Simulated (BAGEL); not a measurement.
# BGeSiH4F (SMILES F[SiH]1[BH][GeH2]1) at HF/def2-SVP (density fitting with cc-pvqz-jkfit)

What is the vertical singlet–triplet gap of BGeSiH4F at HF/def2-SVP (density fitting with cc-pvqz-jkfit)? 

The results are computed with BAGEL 1.2.2.

## 1. The system as given

The species is BGeSiH4F (8 atoms), meant as a singlet with charge 0. SMILES: `F[SiH]1[BH][GeH2]1`. Geometry: relaxed at PBE0-D4/def2-TZVP.

Bond lengths: F1–Si2 1.593 Å, Si2–B3 1.853 Å, B3–Ge4 1.921 Å, Si2–H5 1.480 Å, B3–H6 1.187 Å, Ge4–H7 1.537 Å, Ge4–H8 1.538 Å. Angles: F1–Si2–B3 128.9°, Si2–B3–Ge4 100.3°, F1–Si2–H5 105.5°, B3–Si2–H5 125.6°, Si2–B3–H6 133.1°, Ge4–B3–H6 126.6°, B3–Ge4–H7 123.7°, B3–Ge4–H8 127.8°, H7–Ge4–H8 108.5°. A long bond or contact: Si2–Ge4 2.898 Å.

## 2. The energy at HF/def2-SVP (density fitting with cc-pvqz-jkfit)

input.json reads:

```json
{ "bagel": [

{
  "title": "molecule",
  "basis": "svp",
  "df_basis": "cc-pvqz-jkfit",
  "angstrom": "true",
  "geometry": [
    { "atom": "F", "xyz": [      -2.802200,      -0.097000,       1.042600 ] },
    { "atom": "Si", "xyz": [      -1.254200,      -0.152100,       0.669600 ] },
    { "atom": "B", "xyz": [      -0.400100,       0.469700,      -0.853200 ] },
    { "atom": "Ge", "xyz": [       1.417000,      -0.002300,      -0.444500 ] },
    { "atom": "H", "xyz": [      -0.596000,      -0.820500,       1.814600 ] },
    { "atom": "H", "xyz": [      -0.786100,       1.014100,      -1.834400 ] },
    { "atom": "H", "xyz": [       1.843400,      -0.708900,       0.852500 ] },
    { "atom": "H", "xyz": [       2.670300,       0.239800,      -1.303100 ] }
  ]
},

{ "title": "hf" },

{ "title": "print", "file": "orbitals.molden", "orbitals": "true" }

]}
```

Run with:

```sh
$ BAGEL_NUM_THREADS=1 BAGEL input.json > input.out
```

Log:

```text
* using 1 threads per process

  ===============================================================
  ===============================================================

  *** Geometry ***

  { "atom" : "F", "xyz" : [     -5.295391,     -0.183303,      1.970228 ] },
  { "atom" : "Si", "xyz" : [     -2.370095,     -0.287427,      1.265361 ] },
  { "atom" : "B", "xyz" : [     -0.756079,      0.887604,     -1.612314 ] },
  { "atom" : "Ge", "xyz" : [      2.677742,     -0.004346,     -0.839983 ] },
  { "atom" : "H", "xyz" : [     -1.126277,     -1.550520,      3.429097 ] },
  { "atom" : "H", "xyz" : [     -1.485514,      1.916371,     -3.466514 ] },
  { "atom" : "H", "xyz" : [      3.483521,     -1.339627,      1.610992 ] },
  { "atom" : "H", "xyz" : [      5.046136,      0.453156,     -2.462502 ] },

  Number of auxiliary basis functions:      782

  Since a DF basis is specified, we compute 2- and 3-index integrals:
    o Being stored without compression. Storage requirement is 0.060 GB

  Number of basis functions:       98
  Number of electrons      :       64

    * METHOD: MOLECULE                             1.09

  *** RHF ***

  === Nuclear Repulsion ===
   285.3992666481

      * DIIS with orbital gradients will be used.

  === RHF iteration (svp) ===
      0      -2490.08224017          0.01447978           0.31
      1      -2490.21022698          0.00858435           0.29
      2      -2490.26283924          0.00124452           0.30
      3      -2490.26450271          0.00043290           0.29
      4      -2490.26468555          0.00008342           0.29
      5      -2490.26469995          0.00003240           0.29
      6      -2490.26470271          0.00001204           0.29
      7      -2490.26470306          0.00000429           0.28
      8      -2490.26470309          0.00000139           0.29
      9      -2490.26470310          0.00000055           0.30
     10      -2490.26470310          0.00000023           0.28
     11      -2490.26470310          0.00000012           0.29
     12      -2490.26470310          0.00000004           0.29
     13      -2490.26470310          0.00000002           0.29
     14      -2490.26470310          0.00000001           0.29
    * SCF iteration converged.

    * Permanent dipole moment:
           (   -0.704703,     0.296365,    -0.382458) a.u.

    * METHOD: HF                                   5.03

    * METHOD: PRINT                                0.03

  ===============================================================
```

It took 6.6 s on 1 thread of Intel Xeon Platinum 8488C (Sapphire Rapids), shared host; peak memory 0.23 GiB.

## 3. The triplet at the same level

Changes to input.json since step 2:

```diff
@@ -6,3 +6,3 @@
   "df_basis": "cc-pvqz-jkfit",
-  "angstrom": "true",
+  "angstrom": true,
   "geometry": [
@@ -19,5 +19,5 @@
 
-{ "title": "hf" },
+{ "title": "uhf", "nopen": 2 },
 
-{ "title": "print", "file": "orbitals.molden", "orbitals": "true" }
+{ "title": "print", "file": "orbitals.molden", "orbitals": true }
```

Run with:

```sh
$ BAGEL_NUM_THREADS=1 BAGEL input.json > input.out
```

Log:

```text
* using 1 threads per process

  ===============================================================
  ===============================================================

  *** Geometry ***

  { "atom" : "F", "xyz" : [     -5.295391,     -0.183303,      1.970228 ] },
  { "atom" : "Si", "xyz" : [     -2.370095,     -0.287427,      1.265361 ] },
  { "atom" : "B", "xyz" : [     -0.756079,      0.887604,     -1.612314 ] },
  { "atom" : "Ge", "xyz" : [      2.677742,     -0.004346,     -0.839983 ] },
  { "atom" : "H", "xyz" : [     -1.126277,     -1.550520,      3.429097 ] },
  { "atom" : "H", "xyz" : [     -1.485514,      1.916371,     -3.466514 ] },
  { "atom" : "H", "xyz" : [      3.483521,     -1.339627,      1.610992 ] },
  { "atom" : "H", "xyz" : [      5.046136,      0.453156,     -2.462502 ] },

  Number of auxiliary basis functions:      782

  Since a DF basis is specified, we compute 2- and 3-index integrals:
    o Being stored without compression. Storage requirement is 0.060 GB

  Number of basis functions:       98
  Number of electrons      :       64

    * METHOD: MOLECULE                             0.79

  *** Open-shell HF ***

  === Nuclear Repulsion ===
   285.3992666481

      * DIIS with orbital gradients will be used.

  === UHF iteration (svp) ===
      0      -2490.06086778          0.02578636           0.61
      1      -2490.17268945          0.01574577           0.59
      2      -2490.20313993          0.00947197           0.63
      3      -2490.22022517          0.00084306           0.60
      4      -2490.22111519          0.00041665           0.49
      5      -2490.22135540          0.00024933           0.46
      6      -2490.22161396          0.00008128           0.43
      7      -2490.22163657          0.00003459           0.58
      8      -2490.22163995          0.00001878           0.58
      9      -2490.22164108          0.00000810           0.41
     10      -2490.22164138          0.00000351           0.43
     11      -2490.22164145          0.00000130           0.43
     12      -2490.22164146          0.00000061           0.49
     13      -2490.22164147          0.00000036           0.59
     14      -2490.22164147          0.00000016           0.57
     15      -2490.22164147          0.00000008           0.59
     16      -2490.22164147          0.00000005           0.58
     17      -2490.22164147          0.00000002           0.58
     18      -2490.22164147          0.00000001           0.58
    * SCF iteration converged.

    * S^2 (UHF) is 2.0280

    * Permanent dipole moment:
           (   -0.277453,     0.023173,     0.043159) a.u.

    * METHOD: UHF                                 10.77

    * METHOD: PRINT                                0.03

  ===============================================================
```

Wall time 12 s (1 thread of Intel Xeon Platinum 8488C (Sapphire Rapids), shared host); peak memory 0.23 GiB.

## 4. What came out

At HF/def2-SVP (density fitting with cc-pvqz-jkfit):

| quantity | value |
| --- | --- |
| singlet: total energy | -2490.26470 Eh |
| singlet: dipole moment | 2.17 D |
| singlet: HOMO energy | -7.90 eV |
| singlet: LUMO energy | 0.43 eV |
| singlet: HOMO–LUMO gap | 8.33 eV |
| triplet: total energy | -2490.22164 Eh |
| triplet: dipole moment | 0.72 D |
| triplet: ⟨S²⟩ | 2.028 |
| vertical energy of the triplet above the singlet | 1.172 eV |

What this shows: At this shape the triplet lies 1.17 eV (27 kcal/mol) above the singlet.
